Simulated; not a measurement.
# CuSn2: one candidate of a structure search, part 2 of 2

Aim: relax a trial structure of CuSn2 and see where it ends.

DFT PBE, scalar-relativistic, plane waves, PAW.

## Step 4: Final relaxation

The end of the coarse run is made exact in the group found at a tolerance of 0.06 Å and reduced to its primitive cell.

Input file input.yaml:

```yaml
crystal:
  lattice:
    - [3.4983790019, 0.0, 0.0]
    - [-1.749189501, 3.0296850877, 0.0]
    - [0.0, 0.0, 13.0028652184]
  atoms:
    - { symbol: Cu, position: [0.6666666667, 0.3333333333, 0.8546452917] }
    - { symbol: Cu, position: [0.6666666667, 0.3333333333, 0.1453547083] }
    - { symbol: Sn, position: [0.3333333333, 0.6666666667, 0.7112384157] }
    - { symbol: Sn, position: [0.3333333333, 0.6666666667, 0.0] }
    - { symbol: Sn, position: [0.3333333333, 0.6666666667, 0.2887615843] }
    - { symbol: Sn, position: [0.6666666667, 0.3333333333, 0.5] }
basis:
  ecutwfc: 420
kpoints:
  mp_grid: { grid: [12, 12, 4] }
hamiltonian:
  xc: pbe
scf:
  occupations: { method: gaussian, width: 0.1 }
output:
  forces: true
  stress: true
  eigenvalues: true
  write_density: true
  write_potential: true
  elf: true
  volumetric_format: npy
relax:
  adjacent_minimum: "off"
  f_tol: 0.01
  max_steps: 80
  cell: { stress_tol: 0.05 }
```

Command:

```console
dft run input.yaml --threads 1 --pin off --max-ram 2560MiB --backend cpu --events-out ev --progress --plain --runs-dir out
```

Output:

```text
Warning: RAYON_NUM_THREADS=1 ignored (pool sized by the plan → 1); use --threads N
[... 9 set-up lines as earlier in the session ...]
Crystal: 6 atoms, lattice volume = 137.817 Å³
Basis set: ecut = 420 eV, 2701 PW (Γ), exchange–correlation on 48×48×180 points (8 copies of the dense FFT grid, shifted against one another)
Bands: 57, of which v1, the nominal top of the filled ones, is band 47 counted from 1 (46 counted from 0)
[... 2 set-up lines as earlier in the session ...]
k-points: 57 of 576 (time reversal used)
[... 8 set-up lines as earlier in the session ...]
SCF iter   1: F=—  HF=-37346.234889 eV  |F-HF|=—  |Δ(HF+E_count)|=         —  Δρ=2.87e-3  dr2=1.83e-2  ethr=1.77e-3  ⟨swp⟩=8.5  Hψ=13670  notcnv=0  defer=6
preconditioner: auto → Kerker (q_TF=auto, 2.560 Å⁻¹)  [metal: Δε(μ)=0.008 eV  Ē_g=16.196 eV  σ=0.100 eV  W_gap=0.05  n_scr=52 (ndim 8)  ℏωp=27.9 eV  f_vac=0.000  D(μ)=2.69/eV (n_scr^D=6)]
SCF iter   2: F=—  HF=-37346.234361 eV  |F-HF|=—  |Δ(HF+E_count)|=   5.27e-4  Δρ=1.15e-3  dr2=5.55e-3  ethr=1.95e-5  ⟨swp⟩=2.0  Hψ=4459  notcnv=0  defer=8
SCF iter   3: F=—  HF=-37346.233959 eV  |F-HF|=—  |Δ(HF+E_count)|=   4.02e-4  Δρ=1.02e-3  dr2=2.76e-3  ethr=5.91e-6  ⟨swp⟩=2.0  Hψ=3762  notcnv=0  defer=8
SCF iter   4: F=—  HF=-37346.233597 eV  |F-HF|=—  |Δ(HF+E_count)|=   3.63e-4  Δρ=1.81e-4  dr2=1.44e-4  ethr=2.93e-6  ⟨swp⟩=2.1  Hψ=3716  notcnv=0  defer=8
SCF iter   5: F=—  HF=-37346.233586 eV  |F-HF|=—  |Δ(HF+E_count)|=   1.10e-5  Δρ=1.36e-4  dr2=2.63e-5  ethr=1.53e-7  ⟨swp⟩=2.1  Hψ=4028  notcnv=0  defer=8
SCF iter   6: F=—  HF=-37346.233585 eV  |F-HF|=—  |Δ(HF+E_count)|=   1.03e-6  Δρ=2.27e-5  dr2=1.30e-6  ethr=2.80e-8  ⟨swp⟩=2.1  Hψ=3870  notcnv=0  defer=8
SCF iter   7: F=—  HF=-37346.233585 eV  |F-HF|=—  |Δ(HF+E_count)|=   1.31e-7  Δρ=1.28e-5  dr2=3.49e-7  ethr=1.38e-9  ⟨swp⟩=2.0  Hψ=4086  notcnv=0  defer=8
SCF iter   8: F=-37346.233585 eV  HF=-37346.233585 eV  |F-HF|=4.54e-8  |Δ(HF+E_count)|=   1.52e-8  Δρ=3.85e-6  dr2=4.49e-8  ethr=1.06e-10  ⟨swp⟩=13.4  Hψ=21349  notcnv=0
SCF 1 converged in 8 iterations: F = -37346.233585 eV  dr2 = 4.49e-8
relax step   1: F+E_penalty+E_count = -37346.23358461 eV  Δ(F+E_penalty+E_count) = +0.000e0 eV  max|allowed force component| = 9.091e-2 eV/Å  Δτ_max = 0.0000 Å  P = -0.180 GPa  Ω = 137.817 Å³  (8 SCF iters, dr2 threshold 1.00e-7 eV, accepted)
Crystal: 6 atoms, lattice volume = 136.497 Å³
Basis set: ecut = 420 eV, 2665 PW (Γ), exchange–correlation on 48×48×180 points (8 copies of the dense FFT grid, shifted against one another)
[... 2 set-up lines as earlier in the session ...]
iter 1 solved again at ethr=6.69e-6 eV; its pass at ethr=3.10e-3 eV (dr2=6.29e-3 eV) is discarded
SCF iter   1: F=—  HF=-37346.240427 eV  |F-HF|=—  |Δ(HF+E_count)|=         —  Δρ=1.75e-3  dr2=6.03e-3  ethr=6.69e-6  ⟨swp⟩=1.6  Hψ=14942  notcnv=0
preconditioner: auto → Kerker (q_TF=auto, 2.564 Å⁻¹)  [metal: Δε(μ)=0.035 eV  Ē_g=16.203 eV  σ=0.100 eV  W_gap=0.19  n_scr=52 (ndim 8)  ℏωp=28.1 eV  f_vac=0.000  D(μ)=2.89/eV (n_scr^D=8)]
SCF iter   2: F=—  HF=-37346.239678 eV  |F-HF|=—  |Δ(HF+E_count)|=   7.50e-4  Δρ=9.19e-4  dr2=2.26e-3  ethr=6.42e-6  ⟨swp⟩=1.0  Hψ=3249  notcnv=0
SCF iter   3: F=—  HF=-37346.239386 eV  |F-HF|=—  |Δ(HF+E_count)|=   2.92e-4  Δρ=5.84e-4  dr2=8.44e-4  ethr=2.40e-6  ⟨swp⟩=2.0  Hψ=3928  notcnv=0
SCF iter   4: F=—  HF=-37346.239299 eV  |F-HF|=—  |Δ(HF+E_count)|=   8.71e-5  Δρ=1.45e-4  dr2=1.21e-4  ethr=8.98e-7  ⟨swp⟩=2.0  Hψ=3862  notcnv=0
SCF iter   5: F=—  HF=-37346.239296 eV  |F-HF|=—  |Δ(HF+E_count)|=   3.10e-6  Δρ=5.23e-5  dr2=6.05e-6  ethr=1.28e-7  ⟨swp⟩=1.0  Hψ=3249  notcnv=0
SCF iter   6: F=—  HF=-37346.239296 eV  |F-HF|=—  |Δ(HF+E_count)|=   1.10e-7  Δρ=1.23e-5  dr2=1.15e-6  ethr=6.44e-9  ⟨swp⟩=2.0  Hψ=4030  notcnv=0
SCF iter   7: F=-37346.239296 eV  HF=-37346.239296 eV  |F-HF|=5.97e-8  |Δ(HF+E_count)|=   9.15e-8  Δρ=4.76e-6  dr2=6.37e-8  ethr=5.50e-10  ⟨swp⟩=10.8  Hψ=22735  notcnv=0
SCF 2 converged in 7 iterations: F = -37346.239296 eV  dr2 = 6.37e-8
relax step   2: F+E_penalty+E_count = -37346.23929585 eV  Δ(F+E_penalty+E_count) = -5.711e-3 eV  max|allowed force component| = 1.780e-2 eV/Å  Δτ_max = 0.0353 Å  P = +0.117 GPa  Ω = 136.497 Å³  energy of the carried Pulay correction = +4.157e-4 eV  (7 SCF iters, dr2 threshold 5.17e-7 eV, accepted)
Crystal: 6 atoms, lattice volume = 136.405 Å³
Basis set: ecut = 420 eV, 2641 PW (Γ), exchange–correlation on 48×48×180 points (8 copies of the dense FFT grid, shifted against one another)
iter 1 solved again at ethr=2.98e-6 eV; its pass at ethr=3.10e-3 eV (dr2=2.80e-3 eV) is discarded
SCF iter   1: F=—  HF=-37346.242813 eV  |F-HF|=—  |Δ(HF+E_count)|=         —  Δρ=9.90e-4  dr2=2.78e-3  ethr=2.98e-6  ⟨swp⟩=2.0  Hψ=15776  notcnv=0
preconditioner: auto → Kerker (q_TF=auto, 2.564 Å⁻¹)  [metal: Δε(μ)=0.018 eV  Ē_g=16.203 eV  σ=0.100 eV  W_gap=0.10  n_scr=52 (ndim 8)  ℏωp=28.1 eV  f_vac=0.000  D(μ)=2.87/eV (n_scr^D=8)]
SCF iter   2: F=—  HF=-37346.242594 eV  |F-HF|=—  |Δ(HF+E_count)|=   2.18e-4  Δρ=5.21e-4  dr2=1.55e-3  ethr=2.96e-6  ⟨swp⟩=1.0  Hψ=3249  notcnv=0
SCF iter   3: F=—  HF=-37346.242487 eV  |F-HF|=—  |Δ(HF+E_count)|=   1.07e-4  Δρ=3.34e-4  dr2=2.40e-4  ethr=1.65e-6  ⟨swp⟩=1.1  Hψ=3252  notcnv=0
SCF iter   4: F=—  HF=-37346.242461 eV  |F-HF|=—  |Δ(HF+E_count)|=   2.66e-5  Δρ=1.28e-4  dr2=7.96e-5  ethr=2.55e-7  ⟨swp⟩=2.0  Hψ=3993  notcnv=0
SCF iter   5: F=—  HF=-37346.242454 eV  |F-HF|=—  |Δ(HF+E_count)|=   6.79e-6  Δρ=1.71e-5  dr2=1.78e-6  ethr=8.47e-8  ⟨swp⟩=1.0  Hψ=3249  notcnv=0
SCF iter   6: F=-37346.242454 eV  HF=-37346.242454 eV  |F-HF|=1.78e-7  |Δ(HF+E_count)|=   8.39e-8  Δρ=8.56e-6  dr2=2.76e-7  ethr=4.50e-10  ⟨swp⟩=11.4  Hψ=24346  notcnv=0
SCF 3 converged in 6 iterations: F = -37346.242454 eV  dr2 = 2.76e-7
relax step   3: F+E_penalty+E_count = -37346.24245366 eV  Δ(F+E_penalty+E_count) = -3.158e-3 eV  max|allowed force component| = 3.655e-2 eV/Å  Δτ_max = 0.0199 Å  P = -0.030 GPa  Ω = 136.405 Å³  energy of the carried Pulay correction = +4.447e-4 eV  (6 SCF iters, dr2 threshold 4.23e-7 eV, accepted)
[... 12 lines left out ...]
relax step   4: F+E_penalty+E_count = -37346.20672841 eV  Δ(F+E_penalty+E_count) = +3.573e-2 eV  max|allowed force component| = 2.531e-1 eV/Å  Δτ_max = 0.0752 Å  P = +0.223 GPa  Ω = 134.037 Å³  energy of the carried Pulay correction = +1.201e-3 eV  (7 SCF iters, dr2 threshold 2.76e-7 eV, rejected (line search))
[... 17 lines left out ...]
relax step   5: F+E_penalty+E_count = -37346.24638051 eV  Δ(F+E_penalty+E_count) = -3.927e-3 eV  max|allowed force component| = 4.289e-2 eV/Å  Δτ_max = 0.0034 Å  P = -0.122 GPa  Ω = 136.310 Å³  energy of the carried Pulay correction = +4.747e-4 eV  (12 SCF iters, accepted)
[... 11 lines left out ...]
relax step   6: F+E_penalty+E_count = -37346.24731287 eV  Δ(F+E_penalty+E_count) = -9.324e-4 eV  max|allowed force component| = 1.963e-2 eV/Å  Δτ_max = 0.0154 Å  P = +0.201 GPa  Ω = 135.655 Å³  energy of the carried Pulay correction = +6.830e-4 eV  (7 SCF iters, dr2 threshold 1.15e-7 eV, accepted)
[... 11 lines left out ...]
relax step   7: F+E_penalty+E_count = -37346.24750962 eV  Δ(F+E_penalty+E_count) = -1.967e-4 eV  max|allowed force component| = 1.007e-3 eV/Å  Δτ_max = 0.0026 Å  P = -0.015 GPa  Ω = 136.109 Å³  energy of the carried Pulay correction = +5.386e-4 eV  (6 SCF iters, dr2 threshold 1.26e-7 eV, accepted)
[... 1 set-up line as earlier in the session ...]
iter 1 solved again at ethr=1.59e-7 eV; its pass at ethr=3.10e-3 eV (dr2=1.50e-4 eV) is discarded
SCF iter   1: F=—  HF=-37346.246567 eV  |F-HF|=—  |Δ(HF+E_count)|=         —  Δρ=2.73e-4  dr2=2.53e-6  ethr=1.59e-7  ⟨swp⟩=3.0  Hψ=21240  notcnv=0
preconditioner: auto → Kerker (q_TF=auto, 2.565 Å⁻¹)  [metal: Δε(μ)=0.008 eV  Ē_g=16.209 eV  σ=0.100 eV  W_gap=0.05  n_scr=52 (ndim 8)  ℏωp=28.1 eV  f_vac=0.000  D(μ)=1.97/eV (n_scr^D=6)]
SCF iter   2: F=—  HF=-37346.246965 eV  |F-HF|=—  |Δ(HF+E_count)|=   3.98e-4  Δρ=1.40e-4  dr2=9.00e-7  ethr=2.69e-9  ⟨swp⟩=2.6  Hψ=5239  notcnv=0
SCF iter   3: F=—  HF=-37346.247100 eV  |F-HF|=—  |Δ(HF+E_count)|=   1.35e-4  Δρ=1.78e-5  dr2=1.46e-7  ethr=9.57e-10  ⟨swp⟩=2.0  Hψ=4061  notcnv=0
SCF iter   4: F=—  HF=-37346.247101 eV  |F-HF|=—  |Δ(HF+E_count)|=   7.47e-7  Δρ=1.42e-6  dr2=2.52e-9  ethr=1.56e-10  ⟨swp⟩=2.0  Hψ=5787  notcnv=0
SCF iter   5: F=—  HF=-37346.247101 eV  |F-HF|=—  |Δ(HF+E_count)|=   1.24e-9  Δρ=1.06e-6  dr2=8.48e-10  ethr=2.68e-12  ⟨swp⟩=2.0  Hψ=4126  notcnv=0
SCF iter   6: F=—  HF=-37346.247101 eV  |F-HF|=—  |Δ(HF+E_count)|=   3.15e-9  Δρ=3.90e-7  dr2=1.71e-10  ethr=1.00e-12  ⟨swp⟩=2.8  Hψ=5659  notcnv=0
SCF iter   7: F=-37346.247101 eV  HF=-37346.247101 eV  |F-HF|=1.46e-11  |Δ(HF+E_count)|=  3.64e-10  Δρ=8.88e-8  dr2=2.97e-11  ethr=1.00e-12  ⟨swp⟩=6.8  Hψ=14974  notcnv=0
SCF 8 converged in 7 iterations: F = -37346.247101 eV  dr2 = 2.97e-11
relax step   8: F+E_penalty+E_count = -37346.24710072 eV  Δ(F+E_penalty+E_count) = +4.089e-4 eV  max|allowed force component| = 1.009e-3 eV/Å  Δτ_max = 0.0000 Å  P = -0.015 GPa  Ω = 136.109 Å³  stress off target by 1.72e-2 GPa  SCF on the basis re-selected at this cell (its energy is not comparable with the rows above)  (7 SCF iters)
basis re-selected at this cell: Δ(F+E_penalty+E_count) = +4.089e-4 eV, ΔP = -0.000 GPa vs the last step (what re-selecting the basis moved, of the pressure what is left beyond the Pulay correction that the steps carried, after the strain that the cell walked since its last selection, with what the two solves' SCF thresholds leave and, on support functions, any second-order correction that the steps lacked; it is no measure of the basis error at this ecutwfc). This SCF's stress stands 1.72e-2 GPa from its target on what of the cell is left free (relax.cell.stress_tol is 5.00e-2 GPa) and its largest allowed force component is 1.01e-3 eV/Å (relax.f_tol is 1.00e-2 eV/Å): within both
SCF converged after 7 iterations
Free energy (F): -37346.247101 eV
Harris-Foulkes:  -37346.247101 eV  (|F-HF|=1.46e-11)
Internal energy: -37346.237269 eV  (E = F + TS)
E sigma→0 (E₀):  -37346.242185 eV
Entropy (-TS):   -0.009831 eV (-1.639 meV/atom)
Fermi energy:    11.526683 eV
--- Per-component energies (eV) ---
  E_band       = -1210.326898
  E_kinetic    = 1343.997241
  E_local      = -16271.955902  (includes V_loc(G=0)·N_el)
  E_nonlocal   = 659.014890
  E_hartree    = 8003.528593
  E_xc         = -1707.786672
  E_vxc        = -612.741390  (∫ρ·V_xc dr)
  E_paw        = -19876.394275  (= ΣΔE_a)
  E_vpaw       = -2335.699583  (= ΣTr[D̂ρ^β])
  E_aug_tail   = 0.000546  (compensation charges beyond the density's cutoff)
  E_ewald      = -9496.641691
  E_smearing   = -0.009831  (= −TS)
  E_closure    = 0.000000  (closes the sum)
  Σ components = -37346.247101   (vs F -37346.247101, Δ=0.00e0)
--- Forces (eV/Å), atoms counted from 1 ---
  atom   1  Cu     0.00000000     0.00000000     0.00031521
  atom   2  Cu     0.00000000     0.00000000    -0.00031521
  atom   3  Sn     0.00000000     0.00000000     0.00100911
  atom   4  Sn     0.00000000     0.00000000     0.00000000
  atom   5  Sn     0.00000000     0.00000000    -0.00100911
  atom   6  Sn    -0.00000000    -0.00000000     0.00000000
  max |Σ_I F_I| component: 2.22e-16 eV/Å
--- Stress (GPa, compression-positive) ---
       -0.017153      -0.000000       0.000000
        0.000000      -0.017153       0.000000
        0.000000       0.000000      -0.011853
  P = ⅓ Tr σ = -0.0154 GPa (-0.154 kbar)
--- Band table (eV; the first three rows and the last of 57) ---
  k-point 0: bands = ["-101.2267", "-101.2267", "-58.6762", "-58.6762", "-58.5782", "-58.5782", "-58.5782", "-58.5782", "-10.0423", "-10.0149", "-10.0149", "-10.0122", "-10.0122", "-9.9727", "-9.9727", "-9.9636", "-9.9373", "-9.9373", "-9.9265", "-9.9265", "-9.9159", "-9.9127", "-9.9060", "-9.9060", "-9.8452", "-9.8452", "-9.8389", "-9.8389", "0.6999", "1.4126", "1.5819", "3.4288", "5.7122", "7.9636", "8.4167", "8.5165", "8.5165", "8.5617", "8.5617", "8.5794", "8.5794", "8.6308", "8.6308", "9.1402", "9.9485", "14.9545", "16.5335", "17.0525", "17.0525", "17.6516", "17.6516", "17.7432", "17.7432", "18.5320", "18.5320", "20.6919", "20.6919"]
  k-point 1: bands = ["-101.2267", "-101.2267", "-58.6763", "-58.6762", "-58.5782", "-58.5782", "-58.5782", "-58.5782", "-10.0423", "-10.0149", "-10.0149", "-10.0122", "-10.0122", "-9.9727", "-9.9727", "-9.9636", "-9.9373", "-9.9373", "-9.9265", "-9.9265", "-9.9163", "-9.9124", "-9.9060", "-9.9060", "-9.8452", "-9.8452", "-9.8390", "-9.8390", "0.7505", "1.1520", "1.8874", "3.2361", "6.0310", "7.6533", "8.4013", "8.5165", "8.5165", "8.5616", "8.5616", "8.5795", "8.5795", "8.6308", "8.6308", "8.7639", "10.7076", "14.0714", "17.0949", "17.0949", "17.4421", "17.4421", "17.5136", "17.9618", "17.9618", "18.4828", "18.4828", "20.7015", "20.7015"]
  k-point 2: bands = ["-101.2267", "-101.2267", "-58.6762", "-58.6762", "-58.5782", "-58.5782", "-58.5782", "-58.5782", "-10.0423", "-10.0149", "-10.0149", "-10.0122", "-10.0122", "-9.9727", "-9.9727", "-9.9635", "-9.9373", "-9.9373", "-9.9265", "-9.9265", "-9.9166", "-9.9120", "-9.9060", "-9.9060", "-9.8451", "-9.8451", "-9.8391", "-9.8391", "0.8792", "0.9291", "2.1145", "3.0200", "6.5628", "7.0747", "8.3882", "8.5165", "8.5165", "8.5616", "8.5616", "8.5795", "8.5795", "8.6308", "8.6308", "8.6456", "11.4023", "13.2910", "17.1835", "17.1835", "17.2813", "17.2813", "18.1113", "18.1113", "18.4080", "18.4080", "18.5079", "20.1797", "20.7131"]
  k-point 56: bands = ["-101.2266", "-101.2266", "-58.6761", "-58.6760", "-58.5793", "-58.5793", "-58.5793", "-58.5793", "-10.0202", "-10.0091", "-9.9930", "-9.9618", "-9.9576", "-9.9548", "-9.9548", "-9.9517", "-9.9491", "-9.8978", "-9.8928", "-9.8926", "-9.8815", "-9.8783", "-9.8769", "-9.8749", "-9.8650", "-9.8540", "-9.8299", "-9.8193", "5.1468", "5.5371", "5.8756", "5.9679", "7.1357", "7.6098", "7.9137", "8.0217", "8.1794", "8.2791", "8.3733", "8.5724", "8.8044", "8.8979", "9.1413", "9.3062", "9.3736", "9.4152", "9.6554", "9.8808", "10.9570", "10.9722", "12.2307", "12.6302", "12.9147", "13.3861", "14.5360", "15.6519", "16.1286"]
--- Relaxed structure (7 steps of the walk, 6 accepted, 1 SCFs on fresh bases) ---
  F+E_penalty+E_count = -37346.24710072 eV   max|allowed force component| = 1.009e-3 eV/Å   (the final SCF, on the basis selected at the relaxed cell)
  cell:  # Å, volume = 136.1090 Å³
    - [3.425774891763309, 2.8268369526607937e-11, 0.0]
    - [-1.7128874459061356, 2.9668080838997772, 0.0]
    - [0.0, 0.0, 13.391783989081313]
  atoms:
    - { symbol: Cu, position: [0.6666666666666667, 0.33333333333333337, 0.8532756452298823] }
    - { symbol: Cu, position: [0.6666666666666667, 0.33333333333333337, 0.14672435477011783] }
    - { symbol: Sn, position: [0.33333333333333337, 0.6666666666666669, 0.707798181486447] }
    - { symbol: Sn, position: [0.33333333333333337, 0.6666666666666669, -4.447028781323384e-20] }
    - { symbol: Sn, position: [0.33333333333333337, 0.6666666666666669, 0.292201818513553] }
    - { symbol: Sn, position: [0.6666666666666667, 0.33333333333333337, 0.5] }
```

Wall time 8 min (1 thread of Arm Neoverse V1, shared host); peak memory 0.59 GiB.

Step by step:

```csv
step,E - E(step 1) (eV/cell),largest force component (eV/Å),pressure (GPa),volume (Å³)
1,0.0000,0.0909,-0.18,137.82
2,-0.0057,0.0178,0.12,136.50
3,-0.0089,0.0366,-0.03,136.41
4,0.0269,0.2531,0.22,134.04
5,-0.0128,0.0429,-0.12,136.31
6,-0.0137,0.0196,0.20,135.65
7,-0.0139,0.0010,-0.02,136.11
8,-0.0135,0.0010,-0.02,136.11
```

Step 1 is the start. Step 8 repeats the geometry before it on a plane-wave basis chosen anew for that cell, so its energy need not be comparable with the rows above. Step 4 was tried and not accepted.

|  | before | after | change |
| --- | --- | --- | --- |
| a (Å) | 3.498 | 3.426 | -2.1 % |
| b (Å) | 3.498 | 3.426 | -2.1 % |
| c (Å) | 13.003 | 13.392 | +3.0 % |
| volume (Å³/atom) | 22.97 | 22.68 | -1.2 % |
| shortest distance (Å) | 2.749 | 2.776 | +1.0 % |
| space group (0.01 Å) | P-6m2 | P-6m2 | same |

Forces and stress were held to the start's 12 operations: a distortion of lower symmetry was not tested.

Density in a lattice plane of the grid's cell (edges 3.43 and 13.39 Å, at 0.333 of the third edge), which holds Cu and Sn.

Ten even steps from '0' (0.08 e/Å³) to '9' (67.85 e/Å³):
```
000000
000000
000090
000000
000000
000000
000000
000000
000000
000020
000000
000000
000000
000000
000000
000000
000090
000000
000000
000000
```
Columns run along the first of these edges and rows up along the second, over one cell in 6 and 20 even steps from the bottom left corner. Atoms in the plane (fractional): Cu at (0.67, 0.85), Cu at (0.67, 0.15), Sn at (0.67, 0.50).

ELF in the same plane.

Ten even steps from '0' (0.00) to '9' (0.92):
```
333323
232121
111393
232121
333333
333323
343212
222333
323323
333101
323323
222333
343212
333323
333333
232121
111393
232121
333323
333323
```
Columns run along the first of these edges and rows up along the second, over one cell in 6 and 20 even steps from the bottom left corner. Atoms in the plane (fractional): Cu at (0.67, 0.85), Cu at (0.67, 0.15), Sn at (0.67, 0.50).

Both are smooth fields of the valence electrons: close to the nuclei they are not physical.

## Step 5: Changing settings: basis.precision f64, eigensolver.kind davidson

Input file input.yaml:

```yaml
crystal:
  lattice:
    - [3.4257748918, 0.0, 0.0]
    - [-1.7128874459, 2.9668080839, 0.0]
    - [0.0, 0.0, 13.3917839891]
  atoms:
    - { symbol: Cu, position: [0.6666666667, 0.3333333333, 0.8532756452] }
    - { symbol: Cu, position: [0.6666666667, 0.3333333333, 0.1467243548] }
    - { symbol: Sn, position: [0.3333333333, 0.6666666667, 0.7077981815] }
    - { symbol: Sn, position: [0.3333333333, 0.6666666667, 0.0] }
    - { symbol: Sn, position: [0.3333333333, 0.6666666667, 0.2922018185] }
    - { symbol: Sn, position: [0.6666666667, 0.3333333333, 0.5] }
basis:
  ecutwfc: 420
  precision: f64
kpoints:
  mp_grid: { grid: [12, 12, 4] }
hamiltonian:
  xc: pbe
scf:
  occupations: { method: gaussian, width: 0.1 }
  eigensolver: { kind: davidson }
output:
  forces: true
  eigenvalues: true
  stress: true
```

Command:

```console
dft run input.yaml --threads 1 --pin off --max-ram 2560MiB --backend cpu --events-out ev --progress --plain --runs-dir out
```

Output (excerpt; [...] marks lines left out):

```text
Warning: RAYON_NUM_THREADS=1 ignored (pool sized by the plan → 1); use --threads N
[...]
[... 4 set-up lines as earlier in the session ...]
[...]
Crystal: 6 atoms, lattice volume = 136.109 Å³
Basis set: ecut = 420 eV, 2637 PW (Γ), exchange–correlation on 48×48×180 points (8 copies of the dense FFT grid, shifted against one another)
Bands: 57, of which v1, the nominal top of the filled ones, is band 47 counted from 1 (46 counted from 0)
[... 1 set-up line as earlier in the session ...]
Space group: P-6m2 (ITA 187), of the structure as read, at distance tolerance 5.1e-5 Å
k-points: 57 of 576 (time reversal used)
[...]
SCF converged after 8 iterations
Free energy (F): -37346.247101 eV
[...]
E sigma→0 (E₀):  -37346.242185 eV
Entropy (-TS):   -0.009832 eV (-1.639 meV/atom)
Fermi energy:    11.526679 eV
[...]
--- Forces (eV/Å), atoms counted from 1 ---
  atom   1  Cu    -0.00000000    -0.00000000     0.00033022
  atom   2  Cu    -0.00000000    -0.00000000    -0.00033022
  atom   3  Sn    -0.00000000    -0.00000000     0.00101544
  atom   4  Sn    -0.00000000    -0.00000000     0.00000000
  atom   5  Sn    -0.00000000    -0.00000000    -0.00101544
  atom   6  Sn     0.00000000     0.00000000     0.00000000
[...]
--- Stress (GPa, compression-positive) ---
       -0.017066       0.000000       0.000000
        0.000000      -0.017066       0.000000
        0.000000       0.000000      -0.011789
  P = ⅓ Tr σ = -0.0153 GPa (-0.153 kbar)
--- Band table (eV; the first three rows and the last of 57) ---
[...]
```

Run time: 86 s. Hardware: 1 thread of Arm Neoverse V1, shared host; peak memory 0.5 GiB.

| run | ending | energy change | pressure (GPa) | gap (eV) | force (eV/Å) | cycles | time |
| --- | --- | --- | --- | --- | --- | --- | --- |
| step 4 | converged | 0 | 0.0 | 0.00 | 0.00 | - | 8 min |
| variant | converged | 0.0 meV/atom | 0.0 | 0.00 | 0.00 | 8 | 86 s |

Same state: the changed arithmetic precision and solver leaves the energy within 0.5 meV/atom.

## Step 6: Outcome

This closing draws on all 2 parts. Changes of volume or cell count from the first structure of part 1.

```
                              quantity                                                                        value
symmetry at the end (tolerance 0.05 Å)                                                  space group P-6m2 (No. 187)
                     conventional cell  a = 3.426 Å, b = 3.426 Å, c = 13.392 Å, α = 90.00°, β = 90.00°, γ = 120.00°
                                volume                                                                22.68 Å³/atom
     energy over the elements, grey Sn                                                                +0.16 eV/atom
                       gap on the mesh                                                                 none (metal)
```

The space group P-6m2 (No. 187) is kept, and the volume per atom shrinks by 1.3 % from the first guess. With a positive formation energy it can't be a ground state. No finished test with a distortion of lower symmetry is shown, so the end may be a saddle point.
